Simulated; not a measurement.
**TmH2W: one candidate of a structure search**

Where does this trial cell of TmH2W go when cell and atoms are let free?

Computed with an electronic-structure code (DFT PBE, scalar-relativistic, plane waves, PAW; 4f electrons in the core of a trivalent norm-conserving potential, unless a step's input says otherwise).

## (1) The structure to begin with

Symmetry: P6/mmm, No. 191, hexagonal system. Conventional cell: a = 3.565 Å, b = 3.565 Å, c = 6.053 Å, α = 90.00°, β = 90.00°, γ = 120.00°. Tm (site symmetry 6/mmm) is surrounded by 2 H at 1.68 Å. Around H (site symmetry 6mm) lie 1 W at 1.35 Å and 1 Tm at 1.68 Å. W (site symmetry 6/mmm) is surrounded by 2 H at 1.35 Å.

As a file:

```cif
data_structure
_symmetry_space_group_name_H-M 'P 1'
_symmetry_Int_Tables_number 1
_cell_length_a 3.5650
_cell_length_b 3.5650
_cell_length_c 6.0528
_cell_angle_alpha 90.000
_cell_angle_beta 90.000
_cell_angle_gamma 120.000
_cell_volume 66.62
loop_
_atom_site_label
_atom_site_type_symbol
_atom_site_fract_x
_atom_site_fract_y
_atom_site_fract_z
_atom_site_occupancy
Tm1 Tm 0.00000 0.00000 0.00000 1
H1 H 0.00000 0.00000 0.27753 1
H2 H 0.00000 0.00000 0.72247 1
W1 W 0.00000 0.00000 0.50000 1
```

The cell is invented: random cell by space group and Wyckoff sites (P6/mmm, No. 191). Its size is a rough estimate.

## (2) A first look at the guess

input.yaml reads:

```yaml
crystal:
  lattice:
    - [3.56503268, 0.0, 0.0]
    - [-1.78251634, 3.08740887, 0.0]
    - [0.0, 0.0, 6.05278229]
  atoms:
    - { symbol: Tm, position: [0.0, 0.0, 0.0] }
    - { symbol: H, position: [0.0, 0.0, 0.27753134] }
    - { symbol: H, position: [0.0, 0.0, 0.72246866] }
    - { symbol: W, position: [0.0, 0.0, 0.5] }
basis:
  ecutwfc: 690
kpoints:
  mp_grid: { grid: [6, 6, 4] }
hamiltonian:
  xc: pbe
  pseudopotentials:
    kind: paw
    paw: { Tm: "pseudopotentials/pbe/nc/lanthanide_3plus/Tm.nc.paw" }
scf:
  occupations: { method: gaussian, width: 0.1 }
  lower_state_search: "off"
output:
  forces: true
  stress: true
  eigenvalues: true
```

On the command line:

```console
dft run input.yaml --threads 1 --pin off --max-ram 2560MiB --backend cpu --events-out ev --progress --plain --runs-dir out
```

The program printed (excerpt; [...] marks lines left out):

```text
Warning: RAYON_NUM_THREADS=1 ignored (pool sized by the plan → 1); use --threads N
Tm: read from a norm-conserving record beside PAW files; such a site has no one-centre terms, and under a hybrid no exact exchange with its core (scaled_semilocal), whatever hamiltonian.pseudopotentials.frozen_core_exchange says
[...]
Pseudopotentials: kind: paw
Pseudopotential: Tm, nc, valence charge 11, recommended cutoff 680.284656 eV (normal), <dir>
Pseudopotential: H, paw, valence charge 1, recommended cutoff 420 eV (normal), H.paw
Pseudopotential: W, paw, valence charge 14, recommended cutoff 420 eV (normal), W.paw
Functional definition: PBE
[...]
Crystal: 4 atoms, lattice volume = 66.621 Å³
[...]
Entropy (-TS):   -0.040987 eV (-10.247 meV/atom)
Fermi energy:    8.724409 eV
[...]
--- Forces (eV/Å), atoms counted from 1 ---
  atom   1  Tm     0.00000000    -0.00000000     0.00000000
  atom   2  H      0.00000000     0.00000000    -9.77450943
  atom   3  H      0.00000000     0.00000000     9.77450943
  atom   4  W     -0.00000000     0.00000000     0.00000000
[...]
--- Stress (GPa, compression-positive) ---
      -16.496182      -0.000000       0.000000
        0.000000     -16.496182       0.000000
        0.000000       0.000000     113.869590
  P = ⅓ Tr σ = 26.9591 GPa (269.591 kbar)
--- Band table (eV; the first three rows and the last of 21) ---
  k-point 0: bands = ["-65.2344", "-43.2921", "-30.1175", "-29.3473", "-29.3473", "-16.3201", "-16.0660", "-16.0660", "-0.3392", "4.7789", "6.8038", "7.0005", "9.0119", "9.0119", "9.1014", "9.1014", "11.6198", "11.6198"]
[...]
```

Run time: 11 s. Hardware: 1 thread of AMD EPYC (Zen 3), shared host; peak memory 0.37 GiB.

The probe gives pressure 27.0 GPa, largest force 9.77 eV/Å, gap on this mesh none (metal). A guess like this is first relaxed loosely on the coarse mesh.

## (3) Rough relaxation on the coarse mesh

input.yaml, as its differences from that of step 2:

```diff
@@ -26 +26,6 @@
   eigenvalues: true
+relax:
+  adjacent_minimum: "off"
+  f_tol: 0.04
+  max_steps: 70
+  cell: { stress_tol: 0.4 }
```

On the command line:

```console
dft run input.yaml --threads 1 --pin off --max-ram 2560MiB --backend cpu --events-out ev --progress --plain --runs-dir out
```

The program printed:

```text
Warning: RAYON_NUM_THREADS=1 ignored (pool sized by the plan → 1); use --threads N
Tm: read from a norm-conserving record beside PAW files; such a site has no one-centre terms, and under a hybrid no exact exchange with its core (scaled_semilocal), whatever hamiltonian.pseudopotentials.frozen_core_exchange says
Engine: dft, x86_64-unknown-linux-gnu
[... 5 set-up lines as earlier in the session ...]
  parameter kappa = 0.804
  parameter beta = 0.06672455060314922
  exchange = pbe_x(kappa = kappa, mu = beta*pi^2/3)
  correlation = pbe_c(beta = beta)
Crystal: 4 atoms, lattice volume = 66.621 Å³
Basis set: ecut = 690 eV, 2743 PW (Γ), exchange–correlation on 64×64×108 points (8 copies of the dense FFT grid, shifted against one another)
Bands: 18, of which v1, the nominal top of the filled ones, is band 14 counted from 1 (13 counted from 0)
Symmetry: 24 space group operations
Space group: P6/mmm (ITA 191), of the structure as read, at distance tolerance 4.1e-5 Å
k-points: 21 of 144
Non-local potential: Tm, projectors of the file, l = 0: 2, l = 1: 2, l = 2: 2, l = 3: 1
Non-local potential: H, projectors of the file, l = 0: 2, l = 1: 1
Non-local potential: W, projectors of the file, l = 0: 3, l = 1: 2, l = 2: 2, l = 3: 1
PAW form: soft (Blöchl's): semilocal exchange-correlation on the pseudo side does not see the compensation charge
PAW one-centre angular grid: H, 110 points (default); XC on 64 Gauss nodes
PAW one-centre angular grid: W, 590 points (default); XC on 64 Gauss nodes
Initial density: superposition of atomic densities (chi_scale 0.1, normalization cell, long waves kept (reshape's long-wave potential 0.02 eV rms))
Initial wavefunctions: pseudopotential atomic-orbital guess
Functional: x = pbe(κ = 0.804, μ = 0.2195149727645171), c = pbe(β = 0.06672455060314922)
SCF iter   1: F=—  HF=-11663.066116 eV  |F-HF|=—  |Δ(HF+E_count)|=         —  Δρ=1.65e-1  dr2=6.57e1  ethr=3.10e-3  ⟨swp⟩=5.3  Hψ=1764  notcnv=0
preconditioner: auto → Kerker (q_TF=auto, 2.347 Å⁻¹)  [metal: Δε(μ)=0.024 eV  Ē_g=5.510 eV  σ=0.100 eV  W_gap=0.13  n_scr=22 (ndim 8)  ℏωp=15.1 eV  f_vac=0.000  D(μ)=3.26/eV (n_scr^D=34)]
SCF iter   2: F=—  HF=-11655.726285 eV  |F-HF|=—  |Δ(HF+E_count)|=    7.34e0  Δρ=6.65e-2  dr2=4.68e0  ethr=3.10e-3  ⟨swp⟩=3.2  Hψ=1043  notcnv=0  defer=5
SCF iter   3: F=—  HF=-11654.843329 eV  |F-HF|=—  |Δ(HF+E_count)|=   8.83e-1  Δρ=3.04e-2  dr2=7.19e-1  ethr=3.10e-3  ⟨swp⟩=2.1  Hψ=754  notcnv=0
SCF iter   4: F=—  HF=-11654.620892 eV  |F-HF|=—  |Δ(HF+E_count)|=   2.22e-1  Δρ=6.72e-3  dr2=2.52e-2  ethr=2.66e-3  ⟨swp⟩=2.1  Hψ=631  notcnv=0
SCF iter   5: F=—  HF=-11654.619851 eV  |F-HF|=—  |Δ(HF+E_count)|=   1.04e-3  Δρ=1.79e-3  dr2=2.20e-3  ethr=9.33e-5  ⟨swp⟩=2.0  Hψ=661  notcnv=0
SCF iter   6: F=—  HF=-11654.619845 eV  |F-HF|=—  |Δ(HF+E_count)|=   6.13e-6  Δρ=8.96e-4  dr2=8.69e-4  ethr=8.16e-6  ⟨swp⟩=2.0  Hψ=460  notcnv=0
SCF iter   7: F=—  HF=-11654.619808 eV  |F-HF|=—  |Δ(HF+E_count)|=   3.74e-5  Δρ=6.49e-4  dr2=3.43e-4  ethr=3.22e-6  ⟨swp⟩=2.1  Hψ=493  notcnv=0
SCF iter   8: F=—  HF=-11654.619758 eV  |F-HF|=—  |Δ(HF+E_count)|=   5.00e-5  Δρ=2.18e-4  dr2=3.83e-5  ethr=1.27e-6  ⟨swp⟩=2.0  Hψ=450  notcnv=0
SCF iter   9: F=—  HF=-11654.619758 eV  |F-HF|=—  |Δ(HF+E_count)|=   1.99e-7  Δρ=1.75e-4  dr2=2.74e-5  ethr=1.42e-7  ⟨swp⟩=1.0  Hψ=378  notcnv=0
SCF iter  10: F=—  HF=-11654.619754 eV  |F-HF|=—  |Δ(HF+E_count)|=   3.66e-6  Δρ=5.63e-5  dr2=2.82e-6  ethr=1.01e-7  ⟨swp⟩=1.0  Hψ=378  notcnv=0
SCF iter  11: F=-11654.619754 eV  HF=-11654.619754 eV  |F-HF|=6.74e-8  |Δ(HF+E_count)|=   4.52e-7  Δρ=1.10e-5  dr2=8.81e-8  ethr=3.70e-10  ⟨swp⟩=4.1  Hψ=1467  notcnv=0
SCF 1 converged in 11 iterations: F = -11654.619754 eV  dr2 = 8.81e-8
relax step   1: F+E_penalty+E_count = -11654.61975387 eV  Δ(F+E_penalty+E_count) = +0.000e0 eV  max|allowed force component| = 9.775e0 eV/Å  Δτ_max = 0.0000 Å  P = +26.959 GPa  Ω = 66.621 Å³  (11 SCF iters, dr2 threshold 1.00e-7 eV, accepted)
Crystal: 4 atoms, lattice volume = 68.304 Å³
Basis set: ecut = 690 eV, 2817 PW (Γ), exchange–correlation on 64×64×108 points (8 copies of the dense FFT grid, shifted against one another)
Initial density: handed on by an earlier stage of this run
Initial wavefunctions: those handed on with the density
SCF iter   1: F=—  HF=-11657.803807 eV  |F-HF|=—  |Δ(HF+E_count)|=         —  Δρ=2.87e-2  dr2=1.51e0  ethr=3.10e-3  ⟨swp⟩=6.0  Hψ=1880  notcnv=0
preconditioner: auto → Kerker (q_TF=auto, 2.337 Å⁻¹)  [metal: Δε(μ)=0.085 eV  Ē_g=4.015 eV  σ=0.100 eV  W_gap=0.41  n_scr=22 (ndim 8)  ℏωp=14.9 eV  f_vac=0.000  D(μ)=4.07/eV (n_scr^D=36)]
SCF iter   2: F=—  HF=-11657.654248 eV  |F-HF|=—  |Δ(HF+E_count)|=   1.50e-1  Δρ=1.18e-2  dr2=1.66e-1  ethr=3.10e-3  ⟨swp⟩=1.2  Hψ=551  notcnv=0
SCF iter   3: F=—  HF=-11657.632039 eV  |F-HF|=—  |Δ(HF+E_count)|=   2.22e-2  Δρ=2.80e-3  dr2=2.65e-3  ethr=6.15e-4  ⟨swp⟩=2.0  Hψ=459  notcnv=0
SCF iter   4: F=—  HF=-11657.632444 eV  |F-HF|=—  |Δ(HF+E_count)|=   4.05e-4  Δρ=4.45e-4  dr2=1.86e-4  ethr=9.83e-6  ⟨swp⟩=2.1  Hψ=483  notcnv=0
SCF iter   5: F=—  HF=-11657.632446 eV  |F-HF|=—  |Δ(HF+E_count)|=   2.00e-6  Δρ=1.52e-4  dr2=2.82e-5  ethr=6.87e-7  ⟨swp⟩=1.5  Hψ=387  notcnv=0
SCF iter   6: F=—  HF=-11657.632448 eV  |F-HF|=—  |Δ(HF+E_count)|=   2.62e-6  Δρ=2.82e-5  dr2=9.80e-7  ethr=1.04e-7  ⟨swp⟩=2.0  Hψ=452  notcnv=0
SCF iter   7: F=-11657.632448 eV  HF=-11657.632448 eV  |F-HF|=2.86e-7  |Δ(HF+E_count)|=   9.99e-8  Δρ=1.31e-5  dr2=3.40e-7  ethr=1.48e-9  ⟨swp⟩=6.2  Hψ=1618  notcnv=0
SCF 2 converged in 7 iterations: F = -11657.632448 eV  dr2 = 3.40e-7
relax step   2: F+E_penalty+E_count = -11657.63244809 eV  Δ(F+E_penalty+E_count) = -3.013e0 eV  max|allowed force component| = 2.153e0 eV/Å  Δτ_max = 0.0881 Å  P = +11.855 GPa  Ω = 68.304 Å³  energy of the carried Pulay correction = -1.562e-3 eV  (7 SCF iters, dr2 threshold 4.00e-7 eV, accepted)
Crystal: 4 atoms, lattice volume = 68.420 Å³
Basis set: ecut = 690 eV, 2819 PW (Γ), exchange–correlation on 64×64×108 points (8 copies of the dense FFT grid, shifted against one another)
iter 1 solved again at ethr=1.98e-3 eV; its pass at ethr=3.10e-3 eV (dr2=5.34e-1 eV) is discarded
SCF iter   1: F=—  HF=-11659.090732 eV  |F-HF|=—  |Δ(HF+E_count)|=         —  Δρ=1.71e-2  dr2=5.36e-1  ethr=1.98e-3  ⟨swp⟩=1.0  Hψ=2458  notcnv=0
preconditioner: auto → Resta (q_TF=auto, 2.337 Å⁻¹)  ε∞=15.2  [insulator: Δε(μ)=0.117 eV  Ē_g=3.945 eV  σ=0.100 eV  W_gap=0.57  n_scr=22 (ndim 8)  ℏωp=14.9 eV  f_vac=0.000  D(μ)=3.65/eV (n_scr^D=36)  ε∞_Penn≈15.2]
SCF iter   2: F=—  HF=-11659.026770 eV  |F-HF|=—  |Δ(HF+E_count)|=   6.40e-2  Δρ=6.35e-3  dr2=3.91e-2  ethr=1.98e-3  ⟨swp⟩=1.0  Hψ=378  notcnv=0
SCF iter   3: F=—  HF=-11659.015736 eV  |F-HF|=—  |Δ(HF+E_count)|=   1.10e-2  Δρ=2.39e-3  dr2=7.01e-3  ethr=1.45e-4  ⟨swp⟩=1.3  Hψ=500  notcnv=0
SCF iter   4: F=—  HF=-11659.013946 eV  |F-HF|=—  |Δ(HF+E_count)|=   1.79e-3  Δρ=6.16e-4  dr2=4.16e-4  ethr=2.60e-5  ⟨swp⟩=2.1  Hψ=518  notcnv=0
SCF iter   5: F=—  HF=-11659.013911 eV  |F-HF|=—  |Δ(HF+E_count)|=   3.45e-5  Δρ=1.48e-4  dr2=2.38e-5  ethr=1.54e-6  ⟨swp⟩=2.3  Hψ=511  notcnv=0
SCF iter   6: F=—  HF=-11659.013903 eV  |F-HF|=—  |Δ(HF+E_count)|=   8.49e-6  Δρ=3.03e-5  dr2=1.07e-6  ethr=8.80e-8  ⟨swp⟩=2.3  Hψ=508  notcnv=0
SCF iter   7: F=-11659.013903 eV  HF=-11659.013903 eV  |F-HF|=7.76e-8  |Δ(HF+E_count)|=   8.82e-9  Δρ=7.46e-6  dr2=1.08e-7  ethr=1.48e-9  ⟨swp⟩=6.7  Hψ=1606  notcnv=0
SCF 3 converged in 7 iterations: F = -11659.013903 eV  dr2 = 1.08e-7
relax step   3: F+E_penalty+E_count = -11659.01390258 eV  Δ(F+E_penalty+E_count) = -1.381e0 eV  max|allowed force component| = 1.199e0 eV/Å  Δτ_max = 0.0014 Å  P = +3.641 GPa  Ω = 68.420 Å³  energy of the carried Pulay correction = -1.669e-3 eV  (7 SCF iters, dr2 threshold 4.00e-7 eV, accepted)
[... from here on, the SCF cycles and remarks between the steps are left out ...]
relax step   4: F+E_penalty+E_count = -11660.20519836 eV  Δ(F+E_penalty+E_count) = -1.191e0 eV  max|allowed force component| = 1.909e-1 eV/Å  Δτ_max = 0.0102 Å  P = -0.240 GPa  Ω = 64.276 Å³  energy of the carried Pulay correction = +2.244e-3 eV  (10 SCF iters, dr2 threshold 4.00e-7 eV, accepted)
relax step   5: F+E_penalty+E_count = -11660.84734403 eV  Δ(F+E_penalty+E_count) = -6.421e-1 eV  max|allowed force component| = 1.067e-1 eV/Å  Δτ_max = 0.0016 Å  P = +0.880 GPa  Ω = 59.438 Å³  energy of the carried Pulay correction = +7.139e-3 eV  (10 SCF iters, dr2 threshold 4.00e-7 eV, accepted)
relax step   6: F+E_penalty+E_count = -11661.03050409 eV  Δ(F+E_penalty+E_count) = -1.832e-1 eV  max|allowed force component| = 1.014e-1 eV/Å  Δτ_max = 0.0246 Å  P = -0.148 GPa  Ω = 58.934 Å³  energy of the carried Pulay correction = +7.671e-3 eV  (11 SCF iters, dr2 threshold 4.00e-7 eV, accepted)
relax step   7: F+E_penalty+E_count = -11661.03535930 eV  Δ(F+E_penalty+E_count) = -4.855e-3 eV  max|allowed force component| = 7.252e-2 eV/Å  Δτ_max = 0.0039 Å  P = -0.234 GPa  Ω = 58.664 Å³  energy of the carried Pulay correction = +7.957e-3 eV  (9 SCF iters, dr2 threshold 4.00e-7 eV, accepted)
relax step   8: F+E_penalty+E_count = -11661.03584321 eV  Δ(F+E_penalty+E_count) = -4.839e-4 eV  max|allowed force component| = 5.335e-3 eV/Å  Δτ_max = 0.0028 Å  P = +0.047 GPa  Ω = 58.510 Å³  energy of the carried Pulay correction = +8.121e-3 eV  (7 SCF iters, dr2 threshold 4.00e-7 eV, accepted)
relax step   9: F+E_penalty+E_count = -11661.08738495 eV  Δ(F+E_penalty+E_count) = -5.154e-2 eV  max|allowed force component| = 1.074e-2 eV/Å  Δτ_max = 0.0000 Å  P = +0.720 GPa  Ω = 58.510 Å³  stress off target by 2.10e0 GPa  SCF on the basis re-selected at this cell (its energy is not comparable with the rows above)  (7 SCF iters)
relax step  10: F+E_penalty+E_count = -11661.09002046 eV  Δ(F+E_penalty+E_count) = -2.636e-3 eV  max|allowed force component| = 3.643e-3 eV/Å  Δτ_max = 0.0034 Å  P = +0.044 GPa  Ω = 58.937 Å³  energy of the carried Pulay correction = -4.586e-4 eV  (9 SCF iters, dr2 threshold 4.00e-7 eV, accepted)
iter 1 solved again at ethr=1.18e-7 eV; its pass at ethr=3.10e-3 eV (dr2=3.18e-5 eV) is discarded
SCF iter   1: F=—  HF=-11661.090517 eV  |F-HF|=—  |Δ(HF+E_count)|=         —  Δρ=4.19e-5  dr2=1.27e-7  ethr=1.18e-7  ⟨swp⟩=3.4  Hψ=2748  notcnv=0
preconditioner: auto → none  [metal: Δε(μ)=0.032 eV  Ē_g=4.364 eV  σ=0.100 eV  W_gap=0.18  n_scr=4 (ndim 8)  ℏωp=16.0 eV  f_vac=0.000  D(μ)=4.81/eV (n_scr^D=50)]
SCF iter   2: F=—  HF=-11661.090515 eV  |F-HF|=—  |Δ(HF+E_count)|=   2.26e-6  Δρ=2.61e-5  dr2=1.72e-6  ethr=4.72e-10  ⟨swp⟩=2.2  Hψ=575  notcnv=0
SCF iter   3: F=—  HF=-11661.090515 eV  |F-HF|=—  |Δ(HF+E_count)|=   2.01e-7  Δρ=2.05e-5  dr2=6.80e-7  ethr=4.72e-10  ⟨swp⟩=2.0  Hψ=453  notcnv=0
SCF iter   4: F=—  HF=-11661.090515 eV  |F-HF|=—  |Δ(HF+E_count)|=   5.30e-7  Δρ=7.70e-6  dr2=1.01e-7  ethr=4.72e-10  ⟨swp⟩=1.0  Hψ=378  notcnv=0
SCF iter   5: F=—  HF=-11661.090516 eV  |F-HF|=—  |Δ(HF+E_count)|=   8.18e-8  Δρ=1.44e-6  dr2=3.35e-9  ethr=3.73e-10  ⟨swp⟩=1.0  Hψ=378  notcnv=0
SCF iter   6: F=-11661.090516 eV  HF=-11661.090516 eV  |F-HF|=0.00e0  |Δ(HF+E_count)|=   2.87e-9  Δρ=1.88e-7  dr2=3.63e-11  ethr=9.48e-12  ⟨swp⟩=3.6  Hψ=1026  notcnv=0
SCF 11 converged in 6 iterations: F = -11661.090516 eV  dr2 = 3.63e-11
relax step  11: F+E_penalty+E_count = -11661.09051552 eV  Δ(F+E_penalty+E_count) = -4.951e-4 eV  max|allowed force component| = 3.593e-3 eV/Å  Δτ_max = 0.0000 Å  P = +0.058 GPa  Ω = 58.937 Å³  stress off target by 1.98e-1 GPa  SCF on the basis re-selected at this cell (its energy is not comparable with the rows above)  (6 SCF iters)
basis re-selected at this cell: Δ(F+E_penalty+E_count) = -4.951e-4 eV, ΔP = +0.013 GPa vs the last step (what re-selecting the basis moved, of the pressure what is left beyond the Pulay correction that the steps carried, after the strain that the cell walked since its last selection, with what the two solves' SCF thresholds leave and, on support functions, any second-order correction that the steps lacked; it is no measure of the basis error at this ecutwfc). This SCF's stress stands 1.98e-1 GPa from its target on what of the cell is left free (relax.cell.stress_tol is 4.00e-1 GPa) and its largest allowed force component is 3.59e-3 eV/Å (relax.f_tol is 4.00e-2 eV/Å): within both
SCF converged after 6 iterations
Free energy (F): -11661.090516 eV
Harris-Foulkes:  -11661.090516 eV  (|F-HF|=0.00e0)
Internal energy: -11661.066475 eV  (E = F + TS)
E sigma→0 (E₀):  -11661.078495 eV
Entropy (-TS):   -0.024041 eV (-6.010 meV/atom)
Fermi energy:    10.299344 eV
--- Per-component energies (eV) ---
  E_band       = -375.968334
  E_kinetic    = 788.192575
  E_local      = -1797.917347  (includes V_loc(G=0)·N_el)
  E_nonlocal   = -13.814269
  E_hartree    = 621.803209
  E_xc         = -600.113526
  E_vxc        = -470.342135  (∫ρ·V_xc dr)
  E_paw        = -8563.040530  (= ΣΔE_a)
  E_vpaw       = -125.693685  (= ΣTr[D̂ρ^β])
  E_aug_tail   = 0.000007  (compensation charges beyond the density's cutoff)
  E_ewald      = -2096.176593
  E_smearing   = -0.024041  (= −TS)
  E_closure    = 0.000000  (closes the sum)
  Σ components = -11661.090516   (vs F -11661.090516, Δ=0.00e0)
--- Forces (eV/Å), atoms counted from 1 ---
  atom   1  Tm    -0.00000000    -0.00000000     0.00000000
  atom   2  H     -0.00000000     0.00000000    -0.00359313
  atom   3  H      0.00000000     0.00000000     0.00359313
  atom   4  W      0.00000000     0.00000000     0.00000000
  max |Σ_I F_I| component: 3.19e-29 eV/Å
--- Stress (GPa, compression-positive) ---
       -0.012820       0.000000      -0.000000
        0.000000      -0.012820       0.000000
       -0.000000       0.000000       0.198465
  P = ⅓ Tr σ = 0.0576 GPa (0.576 kbar)
--- Band table (eV; the first three rows and the last of 21) ---
  k-point 0: bands = ["-63.7063", "-41.4488", "-28.0624", "-27.5100", "-27.5100", "-14.4861", "-13.5421", "-13.5421", "2.7821", "5.7794", "6.1315", "7.2083", "10.5082", "10.5082", "12.6427", "12.6427", "12.9562", "13.5930"]
  k-point 1: bands = ["-63.7063", "-41.4488", "-28.0624", "-27.5100", "-27.5100", "-14.4867", "-13.5419", "-13.5419", "3.0251", "5.1554", "6.1296", "7.4752", "10.5084", "10.5084", "12.6479", "12.6479", "13.4776", "13.5922"]
  k-point 2: bands = ["-63.7063", "-41.4488", "-28.0623", "-27.5100", "-27.5100", "-14.4875", "-13.5420", "-13.5420", "3.4267", "4.4801", "6.1334", "7.6311", "10.5087", "10.5087", "12.6532", "12.6532", "13.5914", "13.5914"]
  k-point 20: bands = ["-63.6686", "-41.2567", "-27.9882", "-27.8577", "-27.8577", "-14.7104", "-14.7104", "-14.1758", "6.1290", "7.6095", "9.5244", "9.5244", "9.5988", "9.5988", "11.9290", "11.9290", "12.2115", "12.2115"]
--- Relaxed structure (9 steps of the walk, 9 accepted, 2 SCFs on fresh bases) ---
  F+E_penalty+E_count = -11661.09051552 eV   max|allowed force component| = 3.593e-3 eV/Å   (the final SCF, on the basis selected at the relaxed cell)
  cell:  # Å, volume = 58.9368 Å³
    - [3.004333087566128, 0.0, 0.0]
    - [-1.502166543783064, 2.601828775262405, 0.0]
    - [0.0, 0.0, 7.539802215915038]
  atoms:
    - { symbol: Tm, position: [8.871682580628841e-39, -1.522952613069925e-38, 0.0] }
    - { symbol: H, position: [4.4249420413376984e-38, 8.630064807395652e-38, 0.2657779888614423] }
    - { symbol: H, position: [-5.183976815417222e-38, -3.553556097162936e-38, 0.7342220111385578] }
    - { symbol: W, position: [-1.2813348398336183e-39, -3.5535560971627917e-38, 0.5] }
```

Run time: 1.9 min. Hardware: 1 thread of AMD EPYC (Zen 3), shared host; peak memory 0.4 GiB.

The steps of the relaxation:

```csv
step,E - E(step 1) (eV/cell),largest force component (eV/Å),pressure (GPa),volume (Å³)
1,0.0000,9.7745,26.96,66.62
2,-3.0127,2.1528,11.85,68.30
3,-4.3941,1.1995,3.64,68.42
4,-5.5854,0.1909,-0.24,64.28
5,-6.2276,0.1067,0.88,59.44
6,-6.4108,0.1014,-0.15,58.93
7,-6.4156,0.0725,-0.23,58.66
8,-6.4161,0.0053,0.05,58.51
9,-6.4676,0.0107,0.72,58.51
10,-6.4703,0.0036,0.04,58.94
11,-6.4708,0.0036,0.06,58.94
```

Step 1 is the start. Steps 9, 11 each repeat the geometry before them on a plane-wave basis chosen anew, so the energy can jump there without any move.

|  | before | after | change |
| --- | --- | --- | --- |
| a (Å) | 3.565 | 3.004 | -15.7 % |
| b (Å) | 3.565 | 3.004 | -15.7 % |
| c (Å) | 6.053 | 7.540 | +24.6 % |
| volume (Å³/atom) | 16.66 | 14.73 | -11.5 % |
| shortest distance (Å) | 1.347 | 1.766 | +31.1 % |
| space group (0.01 Å) | P6/mmm | P6/mmm | same |

The run keeps the 24 symmetry operations of the start, so it could not have lowered the symmetry.

(Part 1 of 3 ends here.)
